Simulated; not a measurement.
# K2NaMoCl6 (element-swapped structure): how the settings move a single-point run

Question: which choices in the input matter for K2NaMoCl6 (element-swapped structure)?

Method: reference: DFT r2SCAN, plane waves, PAW, scalar-relativistic, no spin polarisation.

**1. The system as given**

It takes space group Fm-3m (No. 225, cubic). Conventional cell: a = 10.294 Å, b = 10.294 Å, c = 10.294 Å, α = 90.00°, β = 90.00°, γ = 90.00°. K (site symmetry -43m) has 12 Cl at 3.64 Å as nearest neighbours. Around Mo (site symmetry m-3m) lie 6 Cl at 2.42 Å. Around Cl (site symmetry 4mm) lie 1 Mo at 2.42 Å and 1 Na at 2.73 Å. Around Na (site symmetry m-3m) lie 6 Cl at 2.73 Å.

As a file:

```xyz
10
Lattice="0.0000 5.1471 5.1471 5.1471 0.0000 5.1471 5.1471 5.1471 0.0000" Properties=species:S:1:pos:R:3 pbc="T T T"
K     7.7207    7.7207    7.7207
K     2.5736    2.5736    2.5736
Mo    5.1471    5.1471    5.1471
Cl    7.5667    5.1471    5.1471
Cl    5.1471    7.5667    5.1471
Cl    2.7276    5.1471    5.1471
Cl    5.1471    2.7276    5.1471
Cl    5.1471    5.1471    7.5667
Cl    5.1471    5.1471    2.7276
Na    0.0000    0.0000    0.0000
```

**2. The reference run**

input.yaml reads:

```yaml
crystal:
  lattice:
    - [0.0, 5.147108, 5.147108]
    - [5.147108, 0.0, 5.147108]
    - [5.147108, 5.147108, 0.0]
  atoms:
    - { symbol: K, position: [0.75, 0.75, 0.75] }
    - { symbol: K, position: [0.25, 0.25, 0.25] }
    - { symbol: Mo, position: [0.5, 0.5, 0.5] }
    - { symbol: Cl, position: [0.26496, 0.73504, 0.73504] }
    - { symbol: Cl, position: [0.73504, 0.26496, 0.73504] }
    - { symbol: Cl, position: [0.73504, 0.26496, 0.26496] }
    - { symbol: Cl, position: [0.26496, 0.73504, 0.26496] }
    - { symbol: Cl, position: [0.73504, 0.73504, 0.26496] }
    - { symbol: Cl, position: [0.26496, 0.26496, 0.73504] }
    - { symbol: Na, position: [0.0, 0.0, 0.0] }
  symmetry: { tolerance: 0.0003 }
kpoints:
  mp_grid: { grid: [3, 3, 3], shift: [0, 0, 0] }
magnetization:
  spin_polarized: false
scf:
  occupations: { method: fermi_dirac, width: 0.0236 }
hamiltonian:
  pseudopotentials: { kind: paw }
  xc: r2scan
basis:
  ecutwfc: 500
output:
  forces: true
  stress: true
  eigenvalues: true
  write_density: true
  write_potential: true
  elf: true
  volumetric_format: npy
```

The run is started by

```bash
> dft run input.yaml --threads 1 --pin off --max-ram 2560MiB --backend cpu --events-out ev --progress --plain --runs-dir out
```

The log of the run, cut to the lines that bear on the results:

```text
Warning: RAYON_NUM_THREADS=1 ignored (pool sized by the plan → 1); use --threads N
[...]
Pseudopotentials: kind: paw
Pseudopotential: K, paw, valence charge 9, recommended cutoff 500 eV (meta_gga), K.paw
Pseudopotential: Mo, paw, valence charge 14, recommended cutoff 500 eV (meta_gga), Mo.paw
Pseudopotential: Cl, paw, valence charge 7, recommended cutoff 500 eV (meta_gga), Cl.paw
Pseudopotential: Na, paw, valence charge 9, recommended cutoff 500 eV (meta_gga), Na.paw
Functional definition: r2SCAN
[...]
Crystal: 10 atoms, lattice volume = 272.722 Å³
Basis set: ecut = 500 eV, 6879 PW (Γ), exchange–correlation on 216×216×216 points (64 copies of the dense FFT grid, shifted against one another)
Bands: 52, of which v1, the nominal top of the filled ones, is band 42 counted from 1 (41 counted from 0)
Symmetry: 48 space group operations
Space group: Fm-3m (ITA 225), of the structure as read, at distance tolerance 1.9e-3 Å
k-points: 4 of 27
[...]
SCF iter   1: F=—  HF=-16058.496170 eV  |F-HF|=—  |Δ(HF+E_count)|=         —  Δρ=5.60e-3  dr2=7.33e-2  dr2_τ=5.71e-2  ethr=1.77e-3  ⟨swp⟩=7.8  Hψ=873  notcnv=0  defer=2
[...]
SCF iter   9: F=-16058.555291 eV  HF=-16058.555291 eV  |F-HF|=5.46e-9  |Δ(HF+E_count)|=   1.44e-7  Δρ=1.79e-6  dr2=7.75e-9  dr2_τ=7.75e-10  ethr=1.20e-10  ⟨swp⟩=16.5  Hψ=1632  notcnv=0
[...]
SCF converged after 9 iterations
Free energy (F): -16058.555291 eV
[...]
E sigma→0 (E₀):  -16058.541528 eV
Entropy (-TS):   -0.027527 eV (-2.753 meV/atom)
Fermi energy:    4.701508 eV
[...]
--- Forces (eV/Å), atoms counted from 1 ---
  atom   1  K      0.00000000     0.00000000     0.00000000
  atom   2  K      0.00000000    -0.00000000     0.00000000
  atom   3  Mo     0.00000000    -0.00000000    -0.00000000
  atom   4  Cl     0.11181862    -0.00000000    -0.00000000
  atom   5  Cl    -0.00000000     0.11181862    -0.00000000
  atom   6  Cl    -0.11181862    -0.00000000    -0.00000000
  atom   7  Cl     0.00000000    -0.11181862     0.00000000
  atom   8  Cl    -0.00000000     0.00000000     0.11181862
[...]
--- Stress (GPa, compression-positive) ---
       -0.880127       0.000000       0.000000
        0.000000      -0.880127      -0.000000
       -0.000000      -0.000000      -0.880127
  P = ⅓ Tr σ = -0.8801 GPa (-8.801 kbar)
--- Band table (eV) ---
[...]
```

Wall time 18 s (1 thread of Arm Neoverse V2, shared host); peak memory 1.2 GiB.

**3. Variant: scf.algorithm density_mixing**

Edit input.yaml of step 2 so:

```diff
@@ -23,2 +23,3 @@
   occupations: { method: fermi_dirac, width: 0.0236 }
+  algorithm: density_mixing
 hamiltonian:
@@ -32,5 +33 @@
   eigenvalues: true
-  write_density: true
-  write_potential: true
-  elf: true
-  volumetric_format: npy
```

The run is started by

```bash
> dft run input.yaml --threads 1 --pin off --max-ram 2560MiB --backend cpu --events-out ev --progress --plain --runs-dir out
```

The log of the run, cut to the lines that bear on the results:

```text
Warning: RAYON_NUM_THREADS=1 ignored (pool sized by the plan → 1); use --threads N
[...]
[... 6 set-up lines as earlier in the session ...]
[...]
Crystal: 10 atoms, lattice volume = 272.722 Å³
Basis set: ecut = 500 eV, 6879 PW (Γ), exchange–correlation on 216×216×216 points (64 copies of the dense FFT grid, shifted against one another)
Bands: 52, of which v1, the nominal top of the filled ones, is band 42 counted from 1 (41 counted from 0)
[... 1 set-up line as earlier in the session ...]
[...]
SCF converged after 9 iterations
Free energy (F): -16058.555291 eV
[...]
E sigma→0 (E₀):  -16058.541528 eV
Entropy (-TS):   -0.027527 eV (-2.753 meV/atom)
Fermi energy:    4.701508 eV
[...]
--- Forces (eV/Å), atoms counted from 1 ---
  atom   1  K     -0.00000000     0.00000000     0.00000000
  atom   2  K     -0.00000000     0.00000000     0.00000000
  atom   3  Mo     0.00000000    -0.00000000     0.00000000
  atom   4  Cl     0.11181893     0.00000000     0.00000000
  atom   5  Cl     0.00000000     0.11181893     0.00000000
  atom   6  Cl    -0.11181893    -0.00000000     0.00000000
  atom   7  Cl     0.00000000    -0.11181893    -0.00000000
  atom   8  Cl    -0.00000000    -0.00000000     0.11181893
[...]
--- Stress (GPa, compression-positive) ---
       -0.880130       0.000000      -0.000000
        0.000000      -0.880130       0.000000
        0.000000       0.000000      -0.880130
  P = ⅓ Tr σ = -0.8801 GPa (-8.801 kbar)
--- Band table (eV) ---
[...]
```

Wall time 15 s (1 thread of Arm Neoverse V2, shared host); peak memory 1.2 GiB.

Energy and cycle count are those of the reference, so the change (solver) left the result and the number of cycles as they were.

**4. Variant: symmetry.detect false, ecutwfc 450 eV, tolerance left out**

Edit input.yaml of step 2 so:

```diff
@@ -16,3 +16,3 @@
     - { symbol: Na, position: [0.0, 0.0, 0.0] }
-  symmetry: { tolerance: 0.0003 }
+  symmetry: { detect: false }
 kpoints:
@@ -27,3 +27,3 @@
 basis:
-  ecutwfc: 500
+  ecutwfc: "450 eV"
 output:
@@ -32,5 +32 @@
   eigenvalues: true
-  write_density: true
-  write_potential: true
-  elf: true
-  volumetric_format: npy
```

The run is started by

```bash
> dft run input.yaml --threads 1 --pin off --max-ram 2560MiB --backend cpu --events-out ev --progress --plain --runs-dir out
```

The log of the run, cut to the lines that bear on the results:

```text
Warning: basis.ecutwfc = 450 eV is below the records' recommended 500 eV, and the density's cutoff is lower with it unless basis.ecutrho_ratio is high enough to keep the records' density cutoff: compare with a run at a higher cutoff
Warning: RAYON_NUM_THREADS=1 ignored (pool sized by the plan → 1); use --threads N
[...]
[... 6 set-up lines as earlier in the session ...]
[...]
Crystal: 10 atoms, lattice volume = 272.722 Å³
Basis set: ecut = 450 eV, 5961 PW (Γ), exchange–correlation on 216×216×216 points (64 copies of the dense FFT grid, shifted against one another)
[...]
SCF iter  11: F=-16058.550544 eV  HF=-16058.550544 eV  |F-HF|=2.82e-9  |Δ(HF+E_count)|=   8.84e-9  Δρ=2.21e-6  dr2=7.99e-9  dr2_τ=1.01e-9  ethr=1.20e-10  ⟨swp⟩=4.0  Hψ=2050  notcnv=0
[...]
SCF converged after 11 iterations
Free energy (F): -16058.550544 eV
[...]
E sigma→0 (E₀):  -16058.536781 eV
Entropy (-TS):   -0.027526 eV (-2.753 meV/atom)
Fermi energy:    4.701503 eV
[...]
--- Forces (eV/Å), atoms counted from 1 ---
  atom   1  K     -0.00000366     0.00000356     0.00000198
  atom   2  K      0.00000366    -0.00000364    -0.00000199
  atom   3  Mo     0.00000035     0.00000029     0.00000009
  atom   4  Cl     0.11194174    -0.00000060     0.00000068
  atom   5  Cl    -0.00000093     0.11194325    -0.00000665
  atom   6  Cl    -0.11194189     0.00000075    -0.00000055
  atom   7  Cl     0.00000060    -0.11194343     0.00000682
  atom   8  Cl     0.00000048    -0.00000677     0.11194422
[...]
--- Stress (GPa, compression-positive) ---
       -0.879686      -0.000001       0.000001
       -0.000001      -0.879682      -0.000008
        0.000001      -0.000008      -0.879681
  P = ⅓ Tr σ = -0.8797 GPa (-8.797 kbar)
--- Band table (eV; the first three rows and the last of 14) ---
[...]
```

Wall time 51 s (1 thread of Arm Neoverse V2, shared host); peak memory 1.1 GiB.

Changing the use of symmetry and cutoff leaves the energy as it was (+0.5 meV/atom).

**5. Changing settings: hubbard.sites [{species: Mo, l: d, u_eff: 2.0}], hubbard.double_counting fll**

Edit input.yaml of step 2 so:

```diff
@@ -26,2 +26,3 @@
   xc: r2scan
+  hubbard: { sites: [{ species: Mo, l: d, u_eff: 2.0 }], double_counting: fll }
 basis:
```

The run is started by

```bash
> dft run input.yaml --threads 1 --pin off --max-ram 2560MiB --backend cpu --events-out ev --progress --plain --runs-dir out
```

The log of the run, cut to the lines that bear on the results:

```text
Warning: RAYON_NUM_THREADS=1 ignored (pool sized by the plan → 1); use --threads N
K: projections on atomic orbitals take those of the free atom [Ne] 3s2 3p6 4s1, of charge +0.00 (hamiltonian.pseudopotentials.projection_atoms); the dataset's partial waves leave at most 2.3e-7 of an orbital's norm unspanned inside its sphere
Mo: projections on atomic orbitals take those of the free atom [Ar 3d10] 4s2 4p6 4d5 5s1, of charge +0.00 (hamiltonian.pseudopotentials.projection_atoms); the dataset's partial waves leave at most 6.0e-6 of an orbital's norm unspanned inside its sphere
Cl: projections on atomic orbitals take those of the free atom [Ne] 3s2 3p5, of charge +0.00 (hamiltonian.pseudopotentials.projection_atoms); the dataset's partial waves leave at most 2.1e-7 of an orbital's norm unspanned inside its sphere
[...]
SCF converged after 9 iterations
Free energy (F): -16056.234504 eV
[...]
E sigma→0 (E₀):  -16056.220886 eV
Entropy (-TS):   -0.027237 eV (-2.724 meV/atom)
Fermi energy:    4.516014 eV
[...]
--- Forces (eV/Å), atoms counted from 1 ---
  atom   1  K     -0.00000000     0.00000000    -0.00000000
  atom   2  K     -0.00000000    -0.00000000     0.00000000
  atom   3  Mo     0.00000000    -0.00000000    -0.00000000
  atom   4  Cl     0.16675242     0.00000000    -0.00000000
  atom   5  Cl     0.00000000     0.16675242    -0.00000000
  atom   6  Cl    -0.16675242    -0.00000000     0.00000000
  atom   7  Cl    -0.00000000    -0.16675242     0.00000000
  atom   8  Cl     0.00000000     0.00000000     0.16675242
[...]
--- Stress (GPa, compression-positive) ---
       -0.736982      -0.000000       0.000000
       -0.000000      -0.736982       0.000000
        0.000000       0.000000      -0.736982
  P = ⅓ Tr σ = -0.7370 GPa (-7.370 kbar)
--- Band table (eV) ---
[...]
Occupation matrices written to <dir>
```

Run time: 16 s. Hardware: 1 thread of Arm Neoverse V2, shared host; peak memory 1.2 GiB.

Changing the Hubbard U moves the energy by +232.1 meV/atom, and the largest force goes from 0.11 to 0.17 eV/Å. The U term adds an energy of its own, so the shift says nothing about which run is better.

**6. Changed: hubbard.sites [{species: Mo, l: d, u_eff: 8.0}], hubbard.double_counting fll**

Edit input.yaml of step 2 so:

```diff
@@ -26,2 +26,3 @@
   xc: r2scan
+  hubbard: { sites: [{ species: Mo, l: d, u_eff: 8.0 }], double_counting: fll }
 basis:
@@ -32,5 +33 @@
   eigenvalues: true
-  write_density: true
-  write_potential: true
-  elf: true
-  volumetric_format: npy
```

The run is started by

```bash
> dft run input.yaml --threads 1 --pin off --max-ram 2560MiB --backend cpu --events-out ev --progress --plain --runs-dir out
```

The log of the run, cut to the lines that bear on the results:

```text
Warning: RAYON_NUM_THREADS=1 ignored (pool sized by the plan → 1); use --threads N
K: projections on atomic orbitals take those of the free atom [Ne] 3s2 3p6 4s1, of charge +0.00 (hamiltonian.pseudopotentials.projection_atoms); the dataset's partial waves leave at most 2.3e-7 of an orbital's norm unspanned inside its sphere
Mo: projections on atomic orbitals take those of the free atom [Ar 3d10] 4s2 4p6 4d5 5s1, of charge +0.00 (hamiltonian.pseudopotentials.projection_atoms); the dataset's partial waves leave at most 6.0e-6 of an orbital's norm unspanned inside its sphere
Cl: projections on atomic orbitals take those of the free atom [Ne] 3s2 3p5, of charge +0.00 (hamiltonian.pseudopotentials.projection_atoms); the dataset's partial waves leave at most 2.1e-7 of an orbital's norm unspanned inside its sphere
[...]
SCF converged after 9 iterations
Free energy (F): -16049.537101 eV
[...]
E sigma→0 (E₀):  -16049.524569 eV
Entropy (-TS):   -0.025066 eV (-2.507 meV/atom)
Fermi energy:    3.792410 eV
[...]
--- Forces (eV/Å), atoms counted from 1 ---
  atom   1  K     -0.00000000     0.00000000    -0.00000000
  atom   2  K     -0.00000000     0.00000000    -0.00000000
  atom   3  Mo     0.00000000    -0.00000000     0.00000000
  atom   4  Cl     0.45888945     0.00000000     0.00000000
  atom   5  Cl     0.00000000     0.45888945    -0.00000000
  atom   6  Cl    -0.45888945    -0.00000000     0.00000000
  atom   7  Cl    -0.00000000    -0.45888945     0.00000000
  atom   8  Cl     0.00000000    -0.00000000     0.45888945
[...]
--- Stress (GPa, compression-positive) ---
        0.023952      -0.000000       0.000000
       -0.000000       0.023952      -0.000000
        0.000000       0.000000       0.023952
  P = ⅓ Tr σ = 0.0240 GPa (0.240 kbar)
--- Band table (eV) ---
[...]
Occupation matrices written to <dir>
```

Run time: 14 s. Hardware: 1 thread of Arm Neoverse V2, shared host; peak memory 1.2 GiB.

Changing the Hubbard U moves the energy by +901.8 meV/atom, and the pressure goes from -0.9 to 0.0 GPa and the largest force goes from 0.11 to 0.46 eV/Å. The U term adds an energy of its own, so the shift says nothing about which run is better.

**7. Comparison**

```
                                                                            run     ending                                          energy change  pressure (GPa)  gap (eV)  force (eV/Å)  cycles  time
                                                                      reference  converged                                                      0            -0.9      0.00          0.11       9  18 s
                                                1: scf.algorithm density_mixing  converged                                           0.0 meV/atom            -0.9      0.00          0.11       9  15 s
                   2: symmetry.detect false, ecutwfc 450 eV, tolerance left out  converged                                          +0.5 meV/atom            -0.9      0.00          0.11      11  51 s
3: hubbard.sites [{species: Mo, l: d, u_eff: 2.0}], hubbard.double_counting fll  converged  +232.1 meV/atom (U changed: no physical gain or loss)            -0.7      0.00          0.17       9  16 s
4: hubbard.sites [{species: Mo, l: d, u_eff: 8.0}], hubbard.double_counting fll  converged  +901.8 meV/atom (U changed: no physical gain or loss)             0.0      0.00          0.46       9  14 s
```

Times don't compare one to one where runs were asked for different outputs or read a saved state (see the inputs); cycles may leave out searches for a lower state.

Residual by cycle in the longest SCF loop of each run; runs are numbered as in the table. The quantity is the density residual dr2, in eV.

```
cycle  reference    run 1    run 2    run 3    run 4
    1     0.0733   0.0733    0.073     9.78     9.78
    2     0.0309   0.0309   0.0308     1.87     1.92
    3     0.0195   0.0195   0.0195    0.348    0.252
    4     0.0113   0.0113   0.0114     0.05    0.046
    5    0.00307  0.00306  0.00538  0.00269  0.00233
    6     8.9e-5   8.9e-5  0.00152   1.4e-4   1.3e-4
    7     8.5e-6   8.5e-6   3.7e-5   5.9e-6   6.3e-6
    8     1.9e-7   2.0e-7   3.7e-6   5.4e-7   7.9e-7
    9     7.7e-9   7.7e-9   1.6e-7   3.5e-8   7.5e-8
   10          -        -   1.2e-7        -        -
   11          -        -   8.0e-9        -        -
```

**Reading.** Of the converged runs whose energies compare with the reference's, «symmetry.detect false, ecutwfc 450 eV, tolerance left out» moves the energy most (+0.5 meV/atom). Run 2 ran under the cutoff that the potentials recommend, as the log warns, so basis error is mixed into its values. A changed U is a change of model: its shifts are not errors of convergence. The reference leaves spin out although Mo can carry a moment, so its state need not be the lowest.

The reference has limits of its own: its mesh is coarse for a cell with so small a gap or none; the structure is made up and not relaxed.
